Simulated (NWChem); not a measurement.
trans-dichloroethylene (C2H2Cl2); SMILES Cl/C=C/Cl

```xyz
6

Cl     0.0420    -2.1475     0.0000
C     -0.4433    -0.4975     0.0000
C      0.4433     0.4975     0.0000
Cl    -0.0420     2.1475     0.0000
H     -1.5229    -0.3328     0.0000
H      1.5229     0.3328     0.0000
```
Atoms are numbered in this order, from 1.

Computed with NWChem. Pople sets run with spherical d functions. Geometry: optimised at PBE0/def2-SVP. Vertical excitations in the gas phase; the lowest state need not have the same character in each row.

**Question.** Among these, which level gives the lowest value of “lowest excitation, singlet (eV)”?
A. B3LYP/6-31G*, TDA
B. PBE0/6-31G*, TDA
C. PBE/6-31G*, TDA
D. LRC-wPBEh/6-31G*, TDA

**Answer.** C, PBE/6-31G*, TDA. Values: PBE/6-31G*, TDA 5.69; B3LYP/6-31G*, TDA 6.00; PBE0/6-31G*, TDA 6.12; LRC-wPBEh/6-31G*, TDA 6.33
